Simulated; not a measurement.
# TaSiF: a trial structure relaxed, part 2 of 2

Aim: relax a trial structure of TaSiF and see where it ends.

DFT PBE, scalar-relativistic, plane waves, PAW. The steps go on from the part before.

## 5. Coarse relaxation, continued

The end of the coarse run is made exact in the group found at a tolerance of 0.06 Å and reduced to its primitive cell.

input.yaml reads:

```yaml
crystal:
  lattice:
    - [3.6829507404, 0.0, 0.0]
    - [0.0, 3.6829507404, 0.0]
    - [0.0, 0.0, 3.8281696137]
  atoms:
    - { symbol: Ta, position: [0.0, 0.0, 0.0] }
    - { symbol: Si, position: [0.5, 0.5, 0.0] }
    - { symbol: F, position: [0.5, 0.5, 0.5] }
basis:
  ecutwfc: 420
kpoints:
  mp_grid: { grid: [6, 6, 4] }
hamiltonian:
  xc: pbe
scf:
  occupations: { method: gaussian, width: 0.1 }
  lower_state_search: "off"
output:
  forces: true
  stress: true
  eigenvalues: true
relax:
  adjacent_minimum: "off"
  f_tol: 0.04
  max_steps: 70
  cell: { stress_tol: 0.4 }
```

Run with:

```console
dft run input.yaml --threads 1 --pin off --max-ram 2560MiB --backend cpu --events-out ev --progress --plain --runs-dir out
```

Log, shortened:

```text
[...]
relax step   5: F+E_penalty+E_count = -11373.74204275 eV  Δ(F+E_penalty+E_count) = -8.962e-4 eV  max|allowed force component| = 6.311e-30 eV/Å  Δτ_max = 0.0000 Å  P = +0.023 GPa  Ω = 52.361 Å³  stress off target by 1.18e-1 GPa  SCF on the basis re-selected at this cell (its energy is not [...]
SCF converged after 4 iterations
Free energy (F): -11373.742043 eV
[...]
E sigma→0 (E₀):  -11373.737223 eV
[...]
  cell:  # Å, volume = 52.3610 Å³
    - [3.6474234883670027, -6.17910287965617e-34, 2.4003438109433587e-33]
    - [-6.17910287965617e-34, 3.6474234883670027, -3.802524849019182e-34]
    - [3.408995485143818e-33, -3.952458533500078e-34, 3.9358200040932827]
  atoms:
    - { symbol: Ta, position: [4.918013271717869e-35, 1.0153921746479329e-34, 3.4751494166027946e-35] }
    - { symbol: Si, position: [0.5, 0.5, -1.7130095616241928e-35] }
    - { symbol: F, position: [0.5, 0.5, 0.49999999999999994] }
```

It took 16 s on 1 thread of Arm Neoverse N1, shared host; peak memory 0.33 GiB.

## 6. Spin check on a coarse mesh

input.yaml reads:

```yaml
crystal:
  lattice:
    - [3.6474234884, 0.0, 0.0]
    - [0.0, 3.6474234884, 0.0]
    - [0.0, 0.0, 3.9358200041]
  atoms:
    - { symbol: Ta, position: [0.0, 0.0, 0.0], spin: 1.0 }
    - { symbol: Si, position: [0.5, 0.5, 0.0] }
    - { symbol: F, position: [0.5, 0.5, 0.5] }
basis:
  ecutwfc: 420
kpoints:
  mp_grid: { grid: [6, 6, 4] }
hamiltonian:
  xc: pbe
scf:
  occupations: { method: gaussian, width: 0.1 }
  lower_state_search: "off"
output:
  forces: true
  stress: true
  eigenvalues: true
  populations: true
magnetization:
  spin_polarized: true
```

Run with:

```console
dft run input.yaml --threads 1 --pin off --max-ram 2560MiB --backend cpu --events-out ev --progress --plain --runs-dir out
```

Log, shortened:

```text
[...]
SCF converged after 18 iterations
Magnetization: 0.0509 μB (12.0255 up, 11.9745 down)
Absolute magnetization: 0.0670 μB (∫|ρ↑−ρ↓|, with the PAW one-centre terms)
Spin contamination: 0.0056 ħ² per cell (⟨S²⟩ above its minimum at these occupations)
Per-site moments (μB) at R_I (Å): [(0.02000165833923586, 1.0638861265340271), (-0.000415010091724117, 0.811762875845625), (0.0007833500455063793, 0.811762875845625)]
[...]
--- Band table (eV; the first three rows and the last of 60) ---
  k-point 0 ↑: bands = ["-58.8403", "-25.5039", "-25.1956", "-25.1956", "-15.0293", "1.0309", "1.3832", "3.9383", "3.9383", "7.5718", "8.1601", "9.9005", "10.9245", "10.9245", "11.9071", "11.9071", "14.5658"]
[...]
--- Löwdin populations: 3 sites ---
  site symbol       q [e]    m [muB]
     0     Ta     12.4466     0.0515
     1     Si      3.9199    -0.0021
     2      F      7.4657     0.0001
  spilling = 0.006991 (of n_electrons = 24.000000)
```

Wall time 13 s (1 thread of Arm Neoverse N1, shared host); peak memory 0.32 GiB.

By site:

```
atom  Löwdin electrons
 Ta1             12.45
 Si2              3.92
  F3              7.47
```

The Löwdin counts miss 0.17 of the 24 electrons, which the atomic orbitals do not span, so they are no charges.

The same cell is solved with trial moments on Ta. The largest site moment that stays is 0.02 μB and the cell's total 0.05 μB. The workflow keeps spin only above 0.25 μB on a site, so the next run goes without spin.

## 7. Final relaxation

The end of the coarse run is made exact in the group found at a tolerance of 0.06 Å and reduced to its primitive cell.

input.yaml reads:

```yaml
crystal:
  lattice:
    - [3.6474234884, 0.0, 0.0]
    - [0.0, 3.6474234884, 0.0]
    - [0.0, 0.0, 3.9358200041]
  atoms:
    - { symbol: Ta, position: [0.0, 0.0, 0.0] }
    - { symbol: Si, position: [0.5, 0.5, 0.0] }
    - { symbol: F, position: [0.5, 0.5, 0.5] }
basis:
  ecutwfc: 420
kpoints:
  mp_grid: { grid: [12, 12, 12] }
hamiltonian:
  xc: pbe
scf:
  occupations: { method: gaussian, width: 0.1 }
output:
  forces: true
  stress: true
  eigenvalues: true
  write_density: true
  write_potential: true
  elf: true
  volumetric_format: npy
relax:
  adjacent_minimum: "off"
  f_tol: 0.01
  max_steps: 80
  cell: { stress_tol: 0.05 }
```

Run with:

```console
dft run input.yaml --threads 1 --pin off --max-ram 2560MiB --backend cpu --events-out ev --progress --plain --runs-dir out
```

Log:

```text
Warning: RAYON_NUM_THREADS=1 ignored (pool sized by the plan → 1); use --threads N
Engine: dft, aarch64-unknown-linux-gnu
Pseudopotentials: kind: paw
Pseudopotential: Ta, paw, valence charge 13, recommended cutoff 420 eV (normal), Ta.paw
Pseudopotential: Si, paw, valence charge 4, recommended cutoff 420 eV (normal), Si.paw
Pseudopotential: F, paw, valence charge 7, recommended cutoff 420 eV (normal), F.paw
Functional definition: PBE
  parameter kappa = 0.804
  parameter beta = 0.06672455060314922
  exchange = pbe_x(kappa = kappa, mu = beta*pi^2/3)
  correlation = pbe_c(beta = beta)
Crystal: 3 atoms, lattice volume = 52.361 Å³
Basis set: ecut = 420 eV, 1013 PW (Γ), exchange–correlation on 50×50×54 points (8 copies of the dense FFT grid, shifted against one another)
Bands: 16, of which v1, the nominal top of the filled ones, is band 12 counted from 1 (11 counted from 0)
Symmetry: 16 space group operations
Space group: P4/mmm (ITA 123), of the structure as read, at distance tolerance 3.7e-5 Å
k-points: 196 of 1728
Non-local potential: Ta, projectors of the file, l = 0: 3, l = 1: 2, l = 2: 2, l = 3: 1
Non-local potential: Si, projectors of the file, l = 0: 2, l = 1: 2, l = 2: 2
Non-local potential: F, projectors of the file, l = 0: 2, l = 1: 2, l = 2: 1
PAW form: soft (Blöchl's): semilocal exchange-correlation on the pseudo side does not see the compensation charge
PAW one-centre angular grid: Ta, 590 points (default); XC on 64 Gauss nodes
PAW one-centre angular grid: Si, 110 points (default); XC on 64 Gauss nodes
PAW one-centre angular grid: F, 110 points (default); XC on 64 Gauss nodes
Initial density: superposition of atomic densities (neutral atoms: chi_scale 0, normalization atom), corrected by the library's trained network
Initial wavefunctions: pseudopotential atomic-orbital guess
Functional: x = pbe(κ = 0.804, μ = 0.2195149727645171), c = pbe(β = 0.06672455060314922)
SCF iter   1: F=—  HF=-11373.814860 eV  |F-HF|=—  |Δ(HF+E_count)|=         —  Δρ=1.15e-2  dr2=7.25e-2  ethr=1.77e-3  ⟨swp⟩=5.1  Hψ=17364  notcnv=0
preconditioner: auto → Kerker (q_TF=auto, 2.396 Å⁻¹)  [metal: Δε(μ)=0.015 eV  Ē_g=6.524 eV  σ=0.100 eV  W_gap=0.09  n_scr=14 (ndim 8)  ℏωp=19.2 eV  f_vac=0.000  D(μ)=1.76/eV (n_scr^D=18)]
SCF iter   2: F=—  HF=-11373.805580 eV  |F-HF|=—  |Δ(HF+E_count)|=   9.28e-3  Δρ=6.53e-3  dr2=2.47e-2  ethr=3.02e-4  ⟨swp⟩=1.0  Hψ=4713  notcnv=0
SCF iter   3: F=—  HF=-11373.801602 eV  |F-HF|=—  |Δ(HF+E_count)|=   3.98e-3  Δρ=3.30e-3  dr2=6.09e-3  ethr=1.03e-4  ⟨swp⟩=2.7  Hψ=4774  notcnv=0
SCF iter   4: F=—  HF=-11373.800317 eV  |F-HF|=—  |Δ(HF+E_count)|=   1.28e-3  Δρ=1.04e-3  dr2=8.52e-4  ethr=2.54e-5  ⟨swp⟩=2.1  Hψ=4386  notcnv=0
SCF iter   5: F=—  HF=-11373.800113 eV  |F-HF|=—  |Δ(HF+E_count)|=   2.04e-4  Δρ=3.60e-4  dr2=7.05e-5  ethr=3.55e-6  ⟨swp⟩=2.0  Hψ=4193  notcnv=0
SCF iter   6: F=—  HF=-11373.800005 eV  |F-HF|=—  |Δ(HF+E_count)|=   1.08e-4  Δρ=7.13e-5  dr2=3.08e-6  ethr=2.94e-7  ⟨swp⟩=2.1  Hψ=4495  notcnv=0
SCF iter   7: F=—  HF=-11373.800007 eV  |F-HF|=—  |Δ(HF+E_count)|=   1.74e-6  Δρ=1.54e-5  dr2=1.37e-7  ethr=1.28e-8  ⟨swp⟩=2.2  Hψ=4571  notcnv=0
SCF iter   8: F=-11373.800007 eV  HF=-11373.800007 eV  |F-HF|=5.13e-9  |Δ(HF+E_count)|=   9.61e-8  Δρ=3.73e-6  dr2=8.39e-9  ethr=4.17e-10  ⟨swp⟩=9.4  Hψ=20682  notcnv=0
SCF 1 converged in 8 iterations: F = -11373.800007 eV  dr2 = 8.39e-9
relax step   1: F+E_penalty+E_count = -11373.80000666 eV  Δ(F+E_penalty+E_count) = +0.000e0 eV  max|allowed force component| = 3.353e-30 eV/Å  Δτ_max = 0.0000 Å  P = +0.029 GPa  Ω = 52.361 Å³  (8 SCF iters, dr2 threshold 1.00e-7 eV, accepted)
Crystal: 3 atoms, lattice volume = 52.794 Å³
Basis set: ecut = 420 eV, 1029 PW (Γ), exchange–correlation on 50×50×54 points (8 copies of the dense FFT grid, shifted against one another)
Initial density: handed on by an earlier stage of this run
Initial wavefunctions: those handed on with the density
iter 1 solved again at ethr=1.68e-5 eV; its pass at ethr=3.10e-3 eV (dr2=4.02e-3 eV) is discarded
SCF iter   1: F=—  HF=-11373.805879 eV  |F-HF|=—  |Δ(HF+E_count)|=         —  Δρ=2.29e-3  dr2=3.90e-3  ethr=1.68e-5  ⟨swp⟩=1.0  Hψ=18954  notcnv=0
preconditioner: auto → Kerker (q_TF=auto, 2.392 Å⁻¹)  [metal: Δε(μ)=0.036 eV  Ē_g=6.452 eV  σ=0.100 eV  W_gap=0.20  n_scr=14 (ndim 8)  ℏωp=19.1 eV  f_vac=0.000  D(μ)=1.55/eV (n_scr^D=6)]
SCF iter   2: F=—  HF=-11373.805079 eV  |F-HF|=—  |Δ(HF+E_count)|=   8.00e-4  Δρ=1.06e-3  dr2=1.03e-3  ethr=1.63e-5  ⟨swp⟩=2.1  Hψ=4163  notcnv=0
SCF iter   3: F=—  HF=-11373.804809 eV  |F-HF|=—  |Δ(HF+E_count)|=   2.71e-4  Δρ=5.46e-4  dr2=4.44e-4  ethr=4.29e-6  ⟨swp⟩=1.7  Hψ=4131  notcnv=0
SCF iter   4: F=—  HF=-11373.804632 eV  |F-HF|=—  |Δ(HF+E_count)|=   1.77e-4  Δρ=1.83e-4  dr2=1.87e-5  ethr=1.85e-6  ⟨swp⟩=2.0  Hψ=4274  notcnv=0
SCF iter   5: F=—  HF=-11373.804493 eV  |F-HF|=—  |Δ(HF+E_count)|=   1.40e-4  Δρ=5.19e-5  dr2=1.27e-6  ethr=7.77e-8  ⟨swp⟩=2.1  Hψ=4521  notcnv=0
SCF iter   6: F=-11373.804493 eV  HF=-11373.804493 eV  |F-HF|=1.86e-8  |Δ(HF+E_count)|=   5.72e-7  Δρ=1.23e-5  dr2=1.06e-7  ethr=1.25e-9  ⟨swp⟩=10.1  Hψ=22976  notcnv=0
SCF 2 converged in 6 iterations: F = -11373.804493 eV  dr2 = 1.06e-7
relax step   2: F+E_penalty+E_count = -11373.80449317 eV  Δ(F+E_penalty+E_count) = -4.487e-3 eV  max|allowed force component| = 1.578e-30 eV/Å  Δτ_max = 0.0000 Å  P = -1.178 GPa  Ω = 52.794 Å³  energy of the carried Pulay correction = -7.771e-4 eV  (6 SCF iters, dr2 threshold 3.00e-7 eV, accepted)
Crystal: 3 atoms, lattice volume = 51.496 Å³
iter 1 solved again at ethr=1.47e-4 eV; its pass at ethr=3.10e-3 eV (dr2=3.53e-2 eV) is discarded
SCF iter   1: F=—  HF=-11373.820786 eV  |F-HF|=—  |Δ(HF+E_count)|=         —  Δρ=5.70e-3  dr2=3.57e-2  ethr=1.47e-4  ⟨swp⟩=1.0  Hψ=19474  notcnv=0
preconditioner: auto → Kerker (q_TF=auto, 2.402 Å⁻¹)  [metal: Δε(μ)=0.025 eV  Ē_g=6.522 eV  σ=0.100 eV  W_gap=0.14  n_scr=14 (ndim 8)  ℏωp=19.4 eV  f_vac=0.000  D(μ)=1.30/eV (n_scr^D=6)]
SCF iter   2: F=—  HF=-11373.813833 eV  |F-HF|=—  |Δ(HF+E_count)|=   6.95e-3  Δρ=3.37e-3  dr2=7.85e-3  ethr=1.47e-4  ⟨swp⟩=2.4  Hψ=4150  notcnv=0
SCF iter   3: F=—  HF=-11373.811940 eV  |F-HF|=—  |Δ(HF+E_count)|=   1.89e-3  Δρ=1.53e-3  dr2=2.62e-3  ethr=3.27e-5  ⟨swp⟩=2.2  Hψ=4492  notcnv=0
SCF iter   4: F=—  HF=-11373.811261 eV  |F-HF|=—  |Δ(HF+E_count)|=   6.79e-4  Δρ=5.60e-4  dr2=1.50e-4  ethr=1.09e-5  ⟨swp⟩=2.0  Hψ=4228  notcnv=0
SCF iter   5: F=—  HF=-11373.811194 eV  |F-HF|=—  |Δ(HF+E_count)|=   6.74e-5  Δρ=1.38e-4  dr2=5.84e-6  ethr=6.24e-7  ⟨swp⟩=2.6  Hψ=5416  notcnv=0
SCF iter   6: F=-11373.811199 eV  HF=-11373.811198 eV  |F-HF|=1.83e-7  |Δ(HF+E_count)|=   4.88e-6  Δρ=1.94e-5  dr2=2.28e-7  ethr=1.25e-9  ⟨swp⟩=8.2  Hψ=23455  notcnv=0
SCF 3 converged in 6 iterations: F = -11373.811199 eV  dr2 = 2.28e-7
relax step   3: F+E_penalty+E_count = -11373.81119868 eV  Δ(F+E_penalty+E_count) = -6.706e-3 eV  max|allowed force component| = 8.415e-30 eV/Å  Δτ_max = 0.0000 Å  P = +0.895 GPa  Ω = 51.496 Å³  energy of the carried Pulay correction = +8.821e-4 eV  (6 SCF iters, dr2 threshold 3.00e-7 eV, accepted)
[... 10 lines left out ...]
relax step   4: F+E_penalty+E_count = -11373.81312449 eV  Δ(F+E_penalty+E_count) = -1.926e-3 eV  max|allowed force component| = 6.344e-30 eV/Å  Δτ_max = 0.0000 Å  P = -0.050 GPa  Ω = 52.039 Å³  energy of the carried Pulay correction = +1.696e-4 eV  (6 SCF iters, dr2 threshold 3.00e-7 eV, accepted)
[... 9 lines left out ...]
relax step   5: F+E_penalty+E_count = -11373.81320239 eV  Δ(F+E_penalty+E_count) = -7.790e-5 eV  max|allowed force component| = 5.049e-29 eV/Å  Δτ_max = 0.0000 Å  P = -0.001 GPa  Ω = 52.001 Å³  energy of the carried Pulay correction = +2.119e-4 eV  (5 SCF iters, dr2 threshold 7.42e-8 eV, accepted)
[... 10 lines left out ...]
relax step   6: F+E_penalty+E_count = -11373.81334232 eV  Δ(F+E_penalty+E_count) = -1.399e-4 eV  max|allowed force component| = 5.154e-29 eV/Å  Δτ_max = 0.0000 Å  P = -0.004 GPa  Ω = 52.001 Å³  stress off target by 7.54e-2 GPa  SCF on the basis re-selected at this cell (its energy is not comparable with the rows above)  (6 SCF iters)
[... 10 lines left out ...]
relax step   7: F+E_penalty+E_count = -11373.81335717 eV  Δ(F+E_penalty+E_count) = -1.485e-5 eV  max|allowed force component| = 6.245e-30 eV/Å  Δτ_max = 0.0000 Å  P = -0.001 GPa  Ω = 51.992 Å³  energy of the carried Pulay correction = +5.418e-6 eV  (5 SCF iters, dr2 threshold 1.42e-8 eV, accepted)
iter 1 solved again at ethr=4.64e-8 eV; its pass at ethr=3.10e-3 eV (dr2=1.11e-5 eV) is discarded
SCF iter   1: F=—  HF=-11373.813447 eV  |F-HF|=—  |Δ(HF+E_count)|=         —  Δρ=7.18e-6  dr2=1.38e-8  ethr=4.64e-8  ⟨swp⟩=3.2  Hψ=25820  notcnv=0
preconditioner: auto → Kerker (q_TF=auto, 2.398 Å⁻¹)  [metal: Δε(μ)=0.024 eV  Ē_g=6.564 eV  σ=0.100 eV  W_gap=0.13  n_scr=14 (ndim 8)  ℏωp=19.3 eV  f_vac=0.000  D(μ)=1.37/eV (n_scr^D=6)]
SCF iter   2: F=—  HF=-11373.813352 eV  |F-HF|=—  |Δ(HF+E_count)|=   9.51e-5  Δρ=4.97e-6  dr2=6.99e-9  ethr=5.77e-11  ⟨swp⟩=3.0  Hψ=6536  notcnv=0
SCF iter   3: F=—  HF=-11373.813352 eV  |F-HF|=—  |Δ(HF+E_count)|=  3.17e-10  Δρ=2.96e-6  dr2=2.28e-9  ethr=2.91e-11  ⟨swp⟩=2.1  Hψ=3611  notcnv=0
SCF iter   4: F=—  HF=-11373.813352 eV  |F-HF|=—  |Δ(HF+E_count)|=  6.46e-10  Δρ=1.22e-6  dr2=5.47e-10  ethr=9.50e-12  ⟨swp⟩=1.9  Hψ=3688  notcnv=0
SCF iter   5: F=—  HF=-11373.813352 eV  |F-HF|=—  |Δ(HF+E_count)|=  6.37e-11  Δρ=3.48e-7  dr2=3.72e-11  ethr=2.28e-12  ⟨swp⟩=2.0  Hψ=4684  notcnv=0
SCF iter   6: F=-11373.813352 eV  HF=-11373.813352 eV  |F-HF|=7.28e-12  |Δ(HF+E_count)|=  1.46e-11  Δρ=1.07e-7  dr2=4.64e-12  ethr=1.00e-12  ⟨swp⟩=5.6  Hψ=12793  notcnv=0
SCF 8 converged in 6 iterations: F = -11373.813352 eV  dr2 = 4.64e-12
relax step   8: F+E_penalty+E_count = -11373.81335170 eV  Δ(F+E_penalty+E_count) = +5.475e-6 eV  max|allowed force component| = 1.039e-29 eV/Å  Δτ_max = 0.0000 Å  P = -0.001 GPa  Ω = 51.992 Å³  stress off target by 3.97e-3 GPa  SCF on the basis re-selected at this cell (its energy is not comparable with the rows above)  (6 SCF iters)
basis re-selected at this cell: Δ(F+E_penalty+E_count) = +5.475e-6 eV, ΔP = -0.000 GPa vs the last step (what re-selecting the basis moved, of the pressure what is left beyond the Pulay correction that the steps carried, after the strain that the cell walked since its last selection, with what the two solves' SCF thresholds leave and, on support functions, any second-order correction that the steps lacked; it is no measure of the basis error at this ecutwfc). This SCF's stress stands 3.97e-3 GPa from its target on what of the cell is left free (relax.cell.stress_tol is 5.00e-2 GPa) and its largest allowed force component is 1.04e-29 eV/Å (relax.f_tol is 1.00e-2 eV/Å): within both
SCF converged after 6 iterations
Free energy (F): -11373.813352 eV
Harris-Foulkes:  -11373.813352 eV  (|F-HF|=7.28e-12)
Internal energy: -11373.806513 eV  (E = F + TS)
E sigma→0 (E₀):  -11373.809932 eV
Entropy (-TS):   -0.006839 eV (-2.280 meV/atom)
Fermi energy:    9.872829 eV
--- Per-component energies (eV) ---
  E_band       = -226.980018
  E_kinetic    = 610.671516
  E_local      = -1473.736128  (includes V_loc(G=0)·N_el)
  E_nonlocal   = 112.821118
  E_hartree    = 526.722544
  E_xc         = -351.265708
  E_vxc        = -350.164576  (∫ρ·V_xc dr)
  E_paw        = -9108.775453  (= ΣΔE_a)
  E_vpaw       = -180.019292  (= ΣTr[D̂ρ^β])
  E_aug_tail   = 0.002193  (compensation charges beyond the density's cutoff)
  E_ewald      = -1690.246595
  E_smearing   = -0.006839  (= −TS)
  E_closure    = 0.000000  (closes the sum)
  Σ components = -11373.813352   (vs F -11373.813352, Δ=0.00e0)
--- Forces (eV/Å), atoms counted from 1 ---
  atom   1  Ta     0.00000000    -0.00000000     0.00000000
  atom   2  Si     0.00000000     0.00000000     0.00000000
  atom   3  F     -0.00000000     0.00000000     0.00000000
  max |Σ_I F_I| component: 1.62e-29 eV/Å
--- Stress (GPa, compression-positive) ---
        0.000290       0.000000       0.000000
        0.000000       0.000290       0.000000
        0.000000       0.000000      -0.003970
  P = ⅓ Tr σ = -0.0011 GPa (-0.011 kbar)
--- Band table (eV; the first three rows and the last of 196) ---
  k-point 0: bands = ["-58.7218", "-25.3442", "-25.0749", "-25.0749", "-15.2846", "1.0825", "1.3239", "3.7238", "3.7238", "7.7638", "8.2798", "10.0339", "11.1339", "11.1339", "12.0515", "12.0515"]
  k-point 1: bands = ["-58.7217", "-25.3464", "-25.0747", "-25.0747", "-15.2794", "0.4848", "1.9848", "3.7307", "3.7307", "7.7795", "8.3737", "10.0392", "11.1061", "11.1061", "11.9984", "11.9984"]
  k-point 2: bands = ["-58.7216", "-25.3522", "-25.0743", "-25.0743", "-15.2653", "-0.1309", "2.7864", "3.7492", "3.7492", "7.8231", "8.6367", "10.0537", "11.0348", "11.0348", "11.8535", "11.8535"]
  k-point 195: bands = ["-58.7182", "-25.3645", "-25.1321", "-25.1321", "-15.1676", "-0.6145", "3.3015", "3.3015", "6.3367", "8.1221", "8.1221", "9.8792", "9.8792", "11.2309", "12.4566", "12.5985"]
--- Relaxed structure (6 steps of the walk, 6 accepted, 2 SCFs on fresh bases) ---
  F+E_penalty+E_count = -11373.81335170 eV   max|allowed force component| = 1.039e-29 eV/Å   (the final SCF, on the basis selected at the relaxed cell)
  cell:  # Å, volume = 51.9918 Å³
    - [3.677215128079411, -1.9363689102293663e-34, 0.0]
    - [-1.9363689102293663e-34, 3.677215128079411, 0.0]
    - [0.0, 0.0, 3.8450051016220916]
  atoms:
    - { symbol: Ta, position: [1.0954859579310515e-36, -3.850449173537016e-36, 0.0] }
    - { symbol: Si, position: [0.5, 0.5, 0.0] }
    - { symbol: F, position: [0.5, 0.5, 0.5] }
```

It took 2.5 min on 1 thread of Arm Neoverse N1, shared host; peak memory 0.46 GiB.

Relaxation path:

| step | energy from step 1 (eV/cell) | largest force component (eV/Å) | pressure (GPa) | volume (Å³) |
| --- | --- | --- | --- | --- |
| 1 | 0.0000 | 0.0000 | 0.03 | 52.36 |
| 2 | -0.0045 | 0.0000 | -1.18 | 52.79 |
| 3 | -0.0112 | 0.0000 | 0.90 | 51.50 |
| 4 | -0.0131 | 0.0000 | -0.05 | 52.04 |
| 5 | -0.0132 | 0.0000 | 0.00 | 52.00 |
| 6 | -0.0133 | 0.0000 | 0.00 | 52.00 |
| 7 | -0.0134 | 0.0000 | 0.00 | 51.99 |
| 8 | -0.0133 | 0.0000 | 0.00 | 51.99 |

Step 1 is the start. Steps 6, 8 each repeat the geometry before them on a plane-wave basis chosen anew, so the energy can jump there without any move.

|  | before | after | change |
| --- | --- | --- | --- |
| a (Å) | 3.647 | 3.677 | +0.8 % |
| b (Å) | 3.647 | 3.677 | +0.8 % |
| c (Å) | 3.936 | 3.845 | -2.3 % |
| volume (Å³/atom) | 17.45 | 17.33 | -0.7 % |
| shortest distance (Å) | 1.968 | 1.923 | -2.3 % |
| space group (0.01 Å) | P4/mmm | P4/mmm | same |

Forces and stress were held to the start's 16 operations: a distortion of lower symmetry was not tested.

Density in a lattice plane of the grid's cell (edges 3.68 and 3.85 Å, at 0.500 of the third edge), which holds Si and F.

Ten even steps from '0' (0.03 e/Å³) to '9' (12.96 e/Å³):
```
0000000000000000000000
0000000000000000000000
0000000000000000000000
0000000000000000000000
0000000000000000000000
0000000000000000000000
0000000001111100000000
0000000012343210000000
0000000024787420000000
0000000125898521000000
0000000024787420000000
0000000012343210000000
0000000001111100000000
0000000000000000000000
0000000000000000000000
0000000000000000000000
0000000000000000000000
0000000000000000000000
0000000000000000000000
0000000000000000000000
```
Columns run along the first of these edges and rows up along the second, over one cell in 22 and 20 even steps from the bottom left corner. Atoms in the plane (fractional): Si at (0.50, 0.00), F at (0.50, 0.50).

ELF in the same plane.

Values, 12 rows by 12 columns:
```
0.53 0.63 0.77 0.81 0.61 0.27 0.23 0.27 0.61 0.81 0.77 0.63
0.44 0.49 0.58 0.57 0.43 0.28 0.25 0.28 0.43 0.57 0.58 0.49
0.27 0.26 0.24 0.18 0.21 0.34 0.43 0.34 0.21 0.18 0.24 0.26
0.12 0.10 0.08 0.16 0.44 0.68 0.74 0.68 0.44 0.16 0.08 0.10
0.05 0.05 0.08 0.38 0.74 0.78 0.71 0.78 0.74 0.38 0.08 0.05
0.04 0.04 0.11 0.52 0.80 0.72 0.51 0.72 0.80 0.52 0.11 0.04
0.05 0.05 0.08 0.38 0.74 0.78 0.71 0.78 0.74 0.38 0.08 0.05
0.12 0.10 0.08 0.16 0.44 0.68 0.74 0.68 0.44 0.16 0.08 0.10
0.27 0.26 0.24 0.18 0.21 0.34 0.43 0.34 0.21 0.18 0.24 0.26
0.44 0.49 0.58 0.57 0.43 0.28 0.25 0.28 0.43 0.57 0.58 0.49
0.53 0.63 0.77 0.81 0.61 0.27 0.23 0.27 0.61 0.81 0.77 0.63
0.56 0.66 0.82 0.86 0.67 0.37 0.52 0.37 0.67 0.86 0.82 0.66
```
Columns run along the first of these edges and rows up along the second, over one cell in 12 and 12 even steps from the bottom left corner. Atoms in the plane (fractional): Si at (0.50, 0.00), F at (0.50, 0.50).

Both are smooth fields of the valence electrons: close to the nuclei they are not physical.

The highest ELF values outside the cores: 0.87 on the Si–Ta line, 0.9 Å from Si; 0.82 in the shell around F, 0.6 Å from F; 0.74 between the atoms, 1.9 Å from Ta.

## 8. Results

This closing draws on all 2 parts. Changes of volume or cell count from the first structure of part 1.

```
                                                              quantity                                                                      value
                                symmetry at the end (tolerance 0.05 Å)                                               space group P4/mmm (No. 123)
                                                     conventional cell  a = 3.677 Å, b = 3.677 Å, c = 3.845 Å, α = 90.00°, β = 90.00°, γ = 90.00°
                                                                volume                                                              17.33 Å³/atom
energy over the elements (uncorrected; H, N, O, F and Cl as molecules)                                                              -0.05 eV/atom
                                                       gap on the mesh                                                               none (metal)
```

**Reading.** The space group P4/mmm (No. 123) is kept, and the volume per atom grows by 11.0 % from the first guess. A negative formation energy is needed for stability but isn't enough; other structures and compounds were not set against it here. No finished test with a distortion of lower symmetry is shown, so the end may be a saddle point. Spin-orbit coupling is left out for Ta. Other magnetic orders were not searched.
